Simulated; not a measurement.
# ZrB: a trial structure relaxed, part 2 of 2

Aim: relax ZrB from this start, MnP type (Pnma, No. 62), and see where it ends.

DFT PBE, scalar-relativistic, plane waves, PAW.

## (4) Relaxing cell and atoms (candidate A)

File input.yaml:

```yaml
crystal:
  lattice:
    - [1.6752208838, -2.9615251852, 0.0]
    - [1.6752208838, 2.9615251852, 0.0]
    - [0.0, 0.0, 6.1942187194]
  atoms:
    - { symbol: Zr, position: [0.5, 0.5, 0.0] }
    - { symbol: Zr, position: [0.5, 0.5, 0.5] }
    - { symbol: B, position: [0.1685346008, 0.8314653992, 0.75] }
    - { symbol: B, position: [0.8314653992, 0.1685346008, 0.25] }
basis:
  ecutwfc: 420
kpoints:
  mp_grid: { grid: [16, 16, 8] }
hamiltonian:
  xc: pbe
scf:
  occupations: { method: gaussian, width: 0.1 }
output:
  forces: true
  stress: true
  eigenvalues: true
relax:
  adjacent_minimum: "off"
  f_tol: 0.01
  max_steps: 80
  cell: { stress_tol: 0.05 }
```

Launch:

```sh
$ dft run input.yaml --threads 1 --pin off --max-ram 2560MiB --backend cpu --events-out ev --progress --plain --runs-dir out
```

What it wrote:

```text
Warning: RAYON_NUM_THREADS=1 ignored (pool sized by the plan → 1); use --threads N
Engine: dft, x86_64-unknown-linux-gnu
Pseudopotentials: kind: paw
Pseudopotential: Zr, paw, valence charge 12, recommended cutoff 420 eV (normal), Zr.paw
Pseudopotential: B, paw, valence charge 3, recommended cutoff 420 eV (normal), B.paw
Functional definition: PBE
  parameter kappa = 0.804
  parameter beta = 0.06672455060314922
  exchange = pbe_x(kappa = kappa, mu = beta*pi^2/3)
  correlation = pbe_c(beta = beta)
Crystal: 4 atoms, lattice volume = 61.462 Å³
Basis set: ecut = 420 eV, 1205 PW (Γ), exchange–correlation on 48×48×90 points (8 copies of the dense FFT grid, shifted against one another)
Bands: 19, of which v1, the nominal top of the filled ones, is band 15 counted from 1 (14 counted from 0)
Symmetry: 8 space group operations
Space group: Cmcm (ITA 63), of the structure as read, at distance tolerance 3.9e-5 Å
k-points: 365 of 2048
Non-local potential: Zr, projectors of the file, l = 0: 3, l = 1: 2, l = 2: 2, l = 3: 2
Non-local potential: B, projectors of the file, l = 0: 2, l = 1: 2, l = 2: 1
PAW form: soft (Blöchl's): semilocal exchange-correlation on the pseudo side does not see the compensation charge
PAW one-centre angular grid: Zr, 590 points (default); XC on 64 Gauss nodes
PAW one-centre angular grid: B, 110 points (default); XC on 64 Gauss nodes
Initial density: superposition of atomic densities (neutral atoms: chi_scale 0, normalization atom), corrected by the library's trained network
Initial wavefunctions: pseudopotential atomic-orbital guess
Functional: x = pbe(κ = 0.804, μ = 0.2195149727645171), c = pbe(β = 0.06672455060314922)
SCF iter   1: F=—  HF=-8679.393261 eV  |F-HF|=—  |Δ(HF+E_count)|=         —  Δρ=4.68e-3  dr2=1.90e-2  ethr=1.77e-3  ⟨swp⟩=4.4  Hψ=27267  notcnv=0
preconditioner: auto → Kerker (q_TF=auto, 2.421 Å⁻¹)  [metal: Δε(μ)=0.009 eV  Ē_g=4.595 eV  σ=0.100 eV  W_gap=0.05  n_scr=22 (ndim 8)  ℏωp=17.7 eV  f_vac=0.000  D(μ)=2.73/eV (n_scr^D=22)]
SCF iter   2: F=—  HF=-8679.389402 eV  |F-HF|=—  |Δ(HF+E_count)|=   3.86e-3  Δρ=2.35e-3  dr2=4.43e-3  ethr=6.32e-5  ⟨swp⟩=1.4  Hψ=10481  notcnv=0
SCF iter   3: F=—  HF=-8679.388573 eV  |F-HF|=—  |Δ(HF+E_count)|=   8.29e-4  Δρ=6.04e-4  dr2=2.77e-4  ethr=1.48e-5  ⟨swp⟩=2.0  Hψ=9160  notcnv=0
SCF iter   4: F=—  HF=-8679.388535 eV  |F-HF|=—  |Δ(HF+E_count)|=   3.77e-5  Δρ=1.28e-4  dr2=1.04e-5  ethr=9.23e-7  ⟨swp⟩=2.4  Hψ=9492  notcnv=0
SCF iter   5: F=—  HF=-8679.388538 eV  |F-HF|=—  |Δ(HF+E_count)|=   2.59e-6  Δρ=3.01e-5  dr2=4.81e-7  ethr=3.47e-8  ⟨swp⟩=2.4  Hψ=11396  notcnv=0
SCF iter   6: F=-8679.388538 eV  HF=-8679.388538 eV  |F-HF|=2.50e-9  |Δ(HF+E_count)|=   7.68e-8  Δρ=5.33e-6  dr2=1.73e-8  ethr=3.33e-10  ⟨swp⟩=4.7  Hψ=26285  notcnv=0
SCF 1 converged in 6 iterations: F = -8679.388538 eV  dr2 = 1.73e-8
relax step   1: F+E_penalty+E_count = -8679.38853815 eV  Δ(F+E_penalty+E_count) = +0.000e0 eV  max|allowed force component| = 3.265e-2 eV/Å  Δτ_max = 0.0000 Å  P = +0.036 GPa  Ω = 61.462 Å³  (6 SCF iters, dr2 threshold 1.00e-7 eV, accepted)
Crystal: 4 atoms, lattice volume = 61.563 Å³
Basis set: ecut = 420 eV, 1201 PW (Γ), exchange–correlation on 48×48×90 points (8 copies of the dense FFT grid, shifted against one another)
Initial density: handed on by an earlier stage of this run
Initial wavefunctions: those handed on with the density
iter 1 solved again at ethr=3.95e-6 eV; its pass at ethr=3.10e-3 eV (dr2=1.19e-3 eV) is discarded
SCF iter   1: F=—  HF=-8679.390585 eV  |F-HF|=—  |Δ(HF+E_count)|=         —  Δρ=1.46e-3  dr2=1.16e-3  ethr=3.95e-6  ⟨swp⟩=1.8  Hψ=44130  notcnv=0
preconditioner: auto → Kerker (q_TF=auto, 2.420 Å⁻¹)  [metal: Δε(μ)=0.009 eV  Ē_g=4.619 eV  σ=0.100 eV  W_gap=0.05  n_scr=22 (ndim 8)  ℏωp=17.7 eV  f_vac=0.000  D(μ)=2.78/eV (n_scr^D=22)]
SCF iter   2: F=—  HF=-8679.390422 eV  |F-HF|=—  |Δ(HF+E_count)|=   1.63e-4  Δρ=8.37e-4  dr2=3.84e-4  ethr=3.87e-6  ⟨swp⟩=1.0  Hψ=6935  notcnv=0
SCF iter   3: F=—  HF=-8679.390354 eV  |F-HF|=—  |Δ(HF+E_count)|=   6.81e-5  Δρ=6.87e-5  dr2=1.92e-6  ethr=1.28e-6  ⟨swp⟩=2.0  Hψ=9416  notcnv=0
SCF iter   4: F=-8679.390354 eV  HF=-8679.390354 eV  |F-HF|=3.11e-8  |Δ(HF+E_count)|=   4.55e-7  Δρ=2.09e-5  dr2=1.73e-7  ethr=1.33e-9  ⟨swp⟩=5.1  Hψ=32343  notcnv=0
SCF 2 converged in 4 iterations: F = -8679.390354 eV  dr2 = 1.73e-7
relax step   2: F+E_penalty+E_count = -8679.39035438 eV  Δ(F+E_penalty+E_count) = -1.816e-3 eV  max|allowed force component| = 1.672e-2 eV/Å  Δτ_max = 0.0068 Å  P = -0.136 GPa  Ω = 61.563 Å³  energy of the carried Pulay correction = -5.439e-5 eV  (4 SCF iters, dr2 threshold 4.00e-7 eV, accepted)
Crystal: 4 atoms, lattice volume = 61.404 Å³
iter 1 solved again at ethr=1.33e-6 eV; its pass at ethr=3.10e-3 eV (dr2=3.98e-4 eV) is discarded
SCF iter   1: F=—  HF=-8679.390602 eV  |F-HF|=—  |Δ(HF+E_count)|=         —  Δρ=7.86e-4  dr2=3.91e-4  ethr=1.33e-6  ⟨swp⟩=2.0  Hψ=43278  notcnv=0
preconditioner: auto → Kerker (q_TF=auto, 2.421 Å⁻¹)  [metal: Δε(μ)=0.013 eV  Ē_g=4.619 eV  σ=0.100 eV  W_gap=0.07  n_scr=22 (ndim 8)  ℏωp=17.7 eV  f_vac=0.000  D(μ)=2.71/eV (n_scr^D=22)]
SCF iter   2: F=—  HF=-8679.390542 eV  |F-HF|=—  |Δ(HF+E_count)|=   6.01e-5  Δρ=4.41e-4  dr2=1.23e-4  ethr=1.30e-6  ⟨swp⟩=1.0  Hψ=6943  notcnv=0
SCF iter   3: F=—  HF=-8679.390514 eV  |F-HF|=—  |Δ(HF+E_count)|=   2.76e-5  Δρ=4.91e-5  dr2=1.64e-6  ethr=4.08e-7  ⟨swp⟩=2.5  Hψ=9738  notcnv=0
SCF iter   4: F=-8679.390514 eV  HF=-8679.390514 eV  |F-HF|=1.41e-8  |Δ(HF+E_count)|=   2.45e-7  Δρ=1.60e-5  dr2=9.17e-8  ethr=1.33e-9  ⟨swp⟩=5.0  Hψ=32233  notcnv=0
SCF 3 converged in 4 iterations: F = -8679.390514 eV  dr2 = 9.17e-8
relax step   3: F+E_penalty+E_count = -8679.39051394 eV  Δ(F+E_penalty+E_count) = -1.596e-4 eV  max|allowed force component| = 2.098e-2 eV/Å  Δτ_max = 0.0042 Å  P = +0.167 GPa  Ω = 61.404 Å³  energy of the carried Pulay correction = +3.072e-5 eV  (4 SCF iters, dr2 threshold 4.00e-7 eV, accepted)
Crystal: 4 atoms, lattice volume = 61.488 Å³
Basis set: ecut = 420 eV, 1209 PW (Γ), exchange–correlation on 48×48×90 points (8 copies of the dense FFT grid, shifted against one another)
iter 1 solved again at ethr=5.39e-7 eV; its pass at ethr=3.10e-3 eV (dr2=1.62e-4 eV) is discarded
SCF iter   1: F=—  HF=-8679.391171 eV  |F-HF|=—  |Δ(HF+E_count)|=         —  Δρ=5.15e-4  dr2=1.98e-4  ethr=5.39e-7  ⟨swp⟩=2.2  Hψ=41224  notcnv=0
preconditioner: auto → Kerker (q_TF=auto, 2.421 Å⁻¹)  [metal: Δε(μ)=0.014 eV  Ē_g=4.617 eV  σ=0.100 eV  W_gap=0.08  n_scr=22 (ndim 8)  ℏωp=17.7 eV  f_vac=0.000  D(μ)=2.73/eV (n_scr^D=22)]
SCF iter   2: F=—  HF=-8679.391134 eV  |F-HF|=—  |Δ(HF+E_count)|=   3.73e-5  Δρ=2.83e-4  dr2=6.04e-5  ethr=5.39e-7  ⟨swp⟩=1.1  Hψ=7106  notcnv=0
SCF iter   3: F=—  HF=-8679.391115 eV  |F-HF|=—  |Δ(HF+E_count)|=   1.89e-5  Δρ=3.60e-5  dr2=1.05e-6  ethr=2.01e-7  ⟨swp⟩=2.0  Hψ=9280  notcnv=0
SCF iter   4: F=-8679.391115 eV  HF=-8679.391115 eV  |F-HF|=6.44e-9  |Δ(HF+E_count)|=   2.81e-7  Δρ=1.23e-5  dr2=6.49e-8  ethr=1.33e-9  ⟨swp⟩=5.0  Hψ=28141  notcnv=0
SCF 4 converged in 4 iterations: F = -8679.391115 eV  dr2 = 6.49e-8
relax step   4: F+E_penalty+E_count = -8679.39111461 eV  Δ(F+E_penalty+E_count) = -6.007e-4 eV  max|allowed force component| = 3.294e-4 eV/Å  Δτ_max = 0.0000 Å  P = +0.000 GPa  Ω = 61.488 Å³  energy of the carried Pulay correction = -1.431e-5 eV  (4 SCF iters, dr2 threshold 4.00e-7 eV, accepted)
Initial wavefunctions: pseudopotential atomic-orbital guess (no wavefunctions were taken with the density)
iter 1 solved again at ethr=5.30e-8 eV; its pass at ethr=3.10e-3 eV (dr2=1.59e-5 eV) is discarded
SCF iter   1: F=—  HF=-8679.391157 eV  |F-HF|=—  |Δ(HF+E_count)|=         —  Δρ=2.69e-5  dr2=9.50e-8  ethr=5.30e-8  ⟨swp⟩=3.0  Hψ=49047  notcnv=0
preconditioner: auto → Kerker (q_TF=auto, 2.421 Å⁻¹)  [metal: Δε(μ)=0.006 eV  Ē_g=4.618 eV  σ=0.100 eV  W_gap=0.03  n_scr=22 (ndim 8)  ℏωp=17.7 eV  f_vac=0.000  D(μ)=2.73/eV (n_scr^D=22)]
SCF iter   2: F=—  HF=-8679.391160 eV  |F-HF|=—  |Δ(HF+E_count)|=   3.13e-6  Δρ=1.50e-5  dr2=3.81e-8  ethr=3.17e-10  ⟨swp⟩=2.2  Hψ=8891  notcnv=0
SCF iter   3: F=—  HF=-8679.391160 eV  |F-HF|=—  |Δ(HF+E_count)|=   1.40e-7  Δρ=1.66e-6  dr2=9.54e-10  ethr=1.27e-10  ⟨swp⟩=2.0  Hψ=9452  notcnv=0
SCF iter   4: F=—  HF=-8679.391160 eV  |F-HF|=—  |Δ(HF+E_count)|=   1.50e-9  Δρ=5.11e-7  dr2=8.83e-11  ethr=3.18e-12  ⟨swp⟩=2.0  Hψ=9490  notcnv=0
SCF iter   5: F=-8679.391160 eV  HF=-8679.391160 eV  |F-HF|=1.82e-12  |Δ(HF+E_count)|=  1.38e-10  Δρ=8.45e-8  dr2=4.14e-12  ethr=1.00e-12  ⟨swp⟩=4.0  Hψ=22727  notcnv=0
SCF 5 converged in 5 iterations: F = -8679.391160 eV  dr2 = 4.14e-12
relax step   5: F+E_penalty+E_count = -8679.39116026 eV  Δ(F+E_penalty+E_count) = -4.565e-5 eV  max|allowed force component| = 2.470e-4 eV/Å  Δτ_max = 0.0000 Å  P = +0.001 GPa  Ω = 61.488 Å³  stress off target by 9.38e-3 GPa  SCF on the basis re-selected at this cell (its energy is not comparable with the rows above)  (5 SCF iters)
basis re-selected at this cell: Δ(F+E_penalty+E_count) = -4.565e-5 eV, ΔP = +0.001 GPa vs the last step (what re-selecting the basis moved, of the pressure what is left beyond the Pulay correction that the steps carried, after the strain that the cell walked since its last selection, with what the two solves' SCF thresholds leave and, on support functions, any second-order correction that the steps lacked; it is no measure of the basis error at this ecutwfc). This SCF's stress stands 9.38e-3 GPa from its target on what of the cell is left free (relax.cell.stress_tol is 5.00e-2 GPa) and its largest allowed force component is 2.47e-4 eV/Å (relax.f_tol is 1.00e-2 eV/Å): within both
SCF converged after 5 iterations
Free energy (F): -8679.391160 eV
Harris-Foulkes:  -8679.391160 eV  (|F-HF|=1.82e-12)
Internal energy: -8679.377499 eV  (E = F + TS)
E sigma→0 (E₀):  -8679.384330 eV
Entropy (-TS):   -0.013661 eV (-3.415 meV/atom)
Fermi energy:    11.967229 eV
--- Per-component energies (eV) ---
  E_band       = -182.811131
  E_kinetic    = 756.296125
  E_local      = -1350.380096  (includes V_loc(G=0)·N_el)
  E_nonlocal   = 184.274669
  E_hartree    = 424.467806
  E_xc         = -386.269218
  E_vxc        = -456.422075  (∫ρ·V_xc dr)
  E_paw        = -6064.705315  (= ΣΔE_a)
  E_vpaw       = -165.515406  (= ΣTr[D̂ρ^β])
  E_aug_tail   = 0.000047  (compensation charges beyond the density's cutoff)
  E_ewald      = -2243.061518
  E_smearing   = -0.013661  (= −TS)
  E_closure    = 0.000000  (closes the sum)
  Σ components = -8679.391160   (vs F -8679.391160, Δ=0.00e0)
--- Forces (eV/Å), atoms counted from 1 ---
  atom   1  Zr    -0.00000000     0.00000000     0.00000000
  atom   2  Zr     0.00000000     0.00000000     0.00000000
  atom   3  B     -0.00000000     0.00024698    -0.00000000
  atom   4  B      0.00000000    -0.00024698     0.00000000
  max |Σ_I F_I| component: 6.31e-30 eV/Å
--- Stress (GPa, compression-positive) ---
        0.006700       0.000000      -0.000000
        0.000000       0.006137      -0.000000
       -0.000000      -0.000000      -0.009377
  P = ⅓ Tr σ = 0.0012 GPa (0.012 kbar)
--- Band table (eV; the first three rows and the last of 365) ---
  k-point 0: bands = ["-36.0141", "-35.9388", "-14.4743", "-13.8645", "-13.8645", "-13.7854", "-13.7854", "-13.6958", "3.6944", "6.8845", "8.0410", "11.0856", "11.0862", "11.1388", "13.8695", "13.8701", "13.9540", "13.9545", "14.4298"]
  k-point 1: bands = ["-36.0113", "-35.9417", "-14.4464", "-13.8615", "-13.8615", "-13.7885", "-13.7885", "-13.7274", "3.7699", "6.5347", "8.4147", "11.1292", "11.1461", "11.1467", "13.5878", "13.5883", "14.0123", "14.0128", "14.4269"]
  k-point 2: bands = ["-36.0032", "-35.9500", "-14.3662", "-13.8530", "-13.8530", "-13.8163", "-13.7971", "-13.7971", "3.9905", "5.9359", "9.0783", "11.0532", "11.3257", "11.3263", "13.0499", "13.0505", "14.1839", "14.1844", "14.4859"]
  k-point 364: bands = ["-35.9264", "-35.9264", "-14.3084", "-14.3084", "-14.0078", "-14.0078", "-13.9371", "-13.9371", "6.3886", "6.3886", "9.0209", "9.0209", "11.3151", "11.3151", "11.8895", "11.8895", "13.2405", "13.2405", "17.0059"]
--- Relaxed structure (4 steps of the walk, 4 accepted, 1 SCFs on fresh bases) ---
  F+E_penalty+E_count = -8679.39116026 eV   max|allowed force component| = 2.470e-4 eV/Å   (the final SCF, on the basis selected at the relaxed cell)
  cell:  # Å, volume = 61.4883 Å³
    - [1.6937839397279653, -2.9338632600940002, 1.732901428476984e-18]
    - [1.6937839397279653, 2.9338632600940002, -1.73290142847698e-18]
    - [7.254991647513406e-33, -3.624473808559636e-18, 6.186782683607353]
  atoms:
    - { symbol: Zr, position: [0.5, 0.5, -1.9849239115058945e-37] }
    - { symbol: Zr, position: [0.5, 0.5, 0.5] }
    - { symbol: B, position: [0.16668189630723235, 0.8333181036927675, 0.7500000000000001] }
    - { symbol: B, position: [0.8333181036927675, 0.16668189630723235, 0.25] }
```

Wall time 3.9 min (1 thread of an x86-64 CPU, shared host); peak memory 0.66 GiB.

Step by step:

| step | energy from step 1 (eV/cell) | largest force component (eV/Å) | pressure (GPa) | volume (Å³) |
| --- | --- | --- | --- | --- |
| 1 | 0.0000 | 0.0326 | 0.04 | 61.46 |
| 2 | -0.0018 | 0.0167 | -0.14 | 61.56 |
| 3 | -0.0020 | 0.0210 | 0.17 | 61.40 |
| 4 | -0.0026 | 0.0003 | 0.00 | 61.49 |
| 5 | -0.0026 | 0.0002 | 0.00 | 61.49 |

Step 1 is the start. Step 5 repeats the geometry before it on a plane-wave basis chosen anew for that cell, so its energy need not be comparable with the rows above.

Lengths and angles in the start's conventional setting:

|  | before | after | change |
| --- | --- | --- | --- |
| a (Å) | 3.350 | 3.388 | +1.1 % |
| b (Å) | 5.923 | 5.868 | -0.9 % |
| c (Å) | 6.194 | 6.187 | -0.1 % |
| volume (Å³/atom) | 15.37 | 15.37 | 0.0 % |
| shortest distance (Å) | 2.490 | 2.493 | +0.1 % |
| space group (0.01 Å) | Cmcm | P6_3/mmc | changed |

## (5) Changed: pseudopotentials.kind nc, pseudopotentials.accuracy standard, ecutwfc left out

File input.yaml:

```yaml
crystal:
  lattice:
    - [1.6937839397, -2.9338632601, 0.0]
    - [1.6937839397, 2.9338632601, 0.0]
    - [0.0, 0.0, 6.1867826836]
  atoms:
    - { symbol: Zr, position: [0.5, 0.5, 0.0] }
    - { symbol: Zr, position: [0.5, 0.5, 0.5] }
    - { symbol: B, position: [0.1666818963, 0.8333181037, 0.75] }
    - { symbol: B, position: [0.8333181037, 0.1666818963, 0.25] }
kpoints:
  mp_grid: { grid: [16, 16, 8] }
hamiltonian:
  xc: pbe
  pseudopotentials: { kind: nc, accuracy: standard }
scf:
  occupations: { method: gaussian, width: 0.1 }
output:
  forces: true
  eigenvalues: true
  stress: true
```

Launch:

```sh
$ dft run input.yaml --threads 1 --pin off --max-ram 2560MiB --backend cpu --events-out ev --progress --plain --runs-dir out
```

What it wrote, cut to the lines that bear on the results:

```text
Warning: RAYON_NUM_THREADS=1 ignored (pool sized by the plan → 1); use --threads N
[...]
Pseudopotentials: kind: nc
Pseudopotential: Zr, nc, valence charge 12, recommended cutoff 897.975746 eV (normal), Zr.nc.paw (PseudoDojo's, or run here from an input of PseudoDojo's; its table is named by hamiltonian.pseudopotentials.accuracy)
Pseudopotential: B, nc, valence charge 3, recommended cutoff 1034.032677 eV (normal), B.nc.paw (PseudoDojo's, or run here from an input of PseudoDojo's; its table is named by hamiltonian.pseudopotentials.accuracy)
[... 1 set-up line as earlier in the session ...]
[...]
Crystal: 4 atoms, lattice volume = 61.488 Å³
Basis set: ecut = 1034.032677 eV, 4647 PW (Γ), exchange–correlation on 72×72×144 points (8 copies of the dense FFT grid, shifted against one another)
Bands: 19, of which v1, the nominal top of the filled ones, is band 15 counted from 1 (14 counted from 0)
[... 1 set-up line as earlier in the session ...]
[...]
SCF converged after 8 iterations
Free energy (F): -2914.866223 eV
[...]
E sigma→0 (E₀):  -2914.859417 eV
Entropy (-TS):   -0.013612 eV (-3.403 meV/atom)
Fermi energy:    12.048496 eV
[...]
--- Forces (eV/Å), atoms counted from 1 ---
  atom   1  Zr     0.00000000    -0.00000000    -0.00000000
  atom   2  Zr     0.00000000     0.00000000     0.00000000
  atom   3  B     -0.00000000     0.00024863    -0.00000000
  atom   4  B      0.00000000    -0.00024863     0.00000000
[...]
--- Stress (GPa, compression-positive) ---
        0.049922       0.000000      -0.000000
        0.000000       0.049321      -0.000000
       -0.000000      -0.000000       0.053072
  P = ⅓ Tr σ = 0.0508 GPa (0.508 kbar)
--- Band table (eV; the first three rows and the last of 365) ---
  k-point 0: bands = ["-35.9506", "-35.8754", "-14.4080", "-13.8002", "-13.8002", "-13.7212", "-13.7212", "-13.6310", "3.7757", "6.9665", "8.1202", "11.1667", "11.1673", "11.2243", "13.9539", "13.9545", "14.0372", "14.0377", "14.5162"]
[...]
```

It took 2.4 min on 1 thread of an x86-64 CPU, shared host; peak memory 1.1 GiB.

| run | ending | energy change | pressure (GPa) | gap (eV) | force (eV/Å) | cycles | time |
| --- | --- | --- | --- | --- | --- | --- | --- |
| step 4 | converged | - | 0.0 | 0.00 | 0.00 | - | 3.9 min |
| variant | converged | not comparable | 0.1 | 0.00 | 0.00 | 8 | 2.4 min |

A change of potentials puts the total energy on another scale; pressure, gap, moments and forces, where computed, barely move.

## (6) Results

What follows sums up all 2 parts. Changes of volume or cell count from the first structure of part 1.

Formation energies count from the elements, computed with the same settings in runs not shown here.

Rows marked E are candidates relaxed earlier by the same steps.

| candidate | start | space group at the end | atoms | volume (Å³/atom) | energy above the lowest (meV/atom) | gap on the mesh (eV) | formation energy (eV/atom) |
| --- | --- | --- | --- | --- | --- | --- | --- |
| E2 | CrB type (Cmcm, No. 63) | Cmcm | 4 | 13.52 | 0.0 | 0.00 | -0.688 |
| E1 | structure reported for this formula (Fm-3m, No. 225) | Fm-3m | 2 | 14.74 | 295.9 | 0.00 | -0.392 |
| A | MnP type (Pnma, No. 62) | P6_3/mmc | 4 | 15.37 | 716.9 | 0.00 | +0.029 |

In words: The lowest is E2, in Cmcm; E1 follows 296 meV/atom higher. The ranking holds among these candidates alone. Candidate A ended in another space group than at the start: Pnma to P6_3/mmc. With -0.69 eV/atom the lowest lies under the elements, which doesn't yet make it stable against other compounds of them.
